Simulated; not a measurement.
# Zr2Ag: a trial structure relaxed, part 3 of 3

Where does Zr2Ag go from the start given, TbCd2 type (P6/mmm, No. 191)?

DFT PBE, scalar-relativistic, plane waves, PAW. The steps go on from the part before.

### Step 4. A run with other settings

The input, input.yaml:

```yaml
crystal:
  lattice:
    - [5.0350348141, 1.0e-10, 0.0]
    - [-2.5175174071, 4.3604680579, 0.0]
    - [0.0, 0.0, 2.8430817139]
  atoms:
    - { symbol: Zr, position: [0.3333333333, 0.6666666667, 0.5] }
    - { symbol: Zr, position: [0.6666666667, 0.3333333333, 0.5] }
    - { symbol: Ag, position: [0.0, 0.0, 0.0] }
basis:
  ecutwfc: 420
kpoints:
  mp_grid: { grid: [12, 12, 14] }
hamiltonian:
  xc: pbe
  hubbard: { sites: [{ species: Ag, l: d, u_eff: -5.0 }] }
scf:
  occupations: { method: gaussian, width: 0.1 }
  max_iter: 60
output:
  forces: true
  eigenvalues: true
  stress: true
```

Started as:

```console
> dft run input.yaml --threads 1 --pin off --max-ram 2560MiB --backend cpu --events-out ev --progress --plain --runs-dir out
```

Output, cut to the lines that bear on the results:

```text
Warning: RAYON_NUM_THREADS=1 ignored (pool sized by the plan → 1); use --threads N
Zr: projections on atomic orbitals take those of the free atom [Ar 3d10] 4s2 4p6 4d2 5s2, of charge +0.00 (hamiltonian.pseudopotentials.projection_atoms); the dataset's partial waves leave at most 4.4e-6 of an orbital's norm unspanned inside its sphere
[...]
--- Forces (eV/Å), atoms counted from 1 ---
  atom   1  Zr    -0.00000000    -0.00000000     0.00000000
  atom   2  Zr     0.00000000     0.00000000     0.00000000
  atom   3  Ag     0.00000000    -0.00000000     0.00000000
[...]
--- Stress (GPa, compression-positive) ---
       -2.576672       0.000000       0.000000
        0.000000      -2.576672       0.000000
        0.000000       0.000000      -0.896132
  P = ⅓ Tr σ = -2.0165 GPa (-20.165 kbar)
--- Band table (eV; the first three rows and the last of 152) ---
[... band rows left out ...]
[...]
Occupation matrices written to <dir>
```

Run time: 23 s. Hardware: 1 thread of Arm Neoverse V2, shared host; peak memory 0.64 GiB.

### Step 5. Can this result be trusted?

The run converged and reported no error. That alone doesn't make the input a sound one.

Look at the input: hamiltonian.hubbard.sites is [{species: Ag, l: d, u_eff: -5.0}]. A U of this value distorts the shell's occupations and the levels near the Fermi energy.

The way back: delete hamiltonian.hubbard.sites.

| run | ending | energy change | pressure (GPa) | gap (eV) | force (eV/Å) | cycles | time |
| --- | --- | --- | --- | --- | --- | --- | --- |
| step 3 | converged | 0 | 0.0 | 0.00 | 0.00 | - | 1.7 min |
| altered | converged | -287.5 meV/atom (U changed: no physical gain or loss) | -2.0 | 0.00 | 0.00 | 12 | 23 s |

Changing the Hubbard U moves the energy by -287.5 meV/atom, and the pressure goes from 0.0 to -2.0 GPa. The U term adds an energy of its own, so the shift says nothing about which run is better.

### Step 6. Results

The summary covers parts 1 to 3. Changes of volume or cell count from the first structure of part 1.

Formation energies count from the elements, computed with the same settings in runs not shown here.

| quantity | value |
| --- | --- |
| cell | a = 5.035 Å, b = 5.035 Å, c = 2.843 Å, α = 90.00°, β = 90.00°, γ = 120.00° |
| space group | P6/mmm (No. 191) |
| volume | 20.81 Å³/atom |
| gap on the mesh | none (metal) |
| formation energy from the elements | +0.268 eV/atom |

In words: The space group stayed P6/mmm, and from the first guess the volume went from 20.31 to 20.81 Å³/atom. The formation energy of +0.27 eV/atom is positive, so the elements lie lower than this structure; another structure of the compound can lie lower.
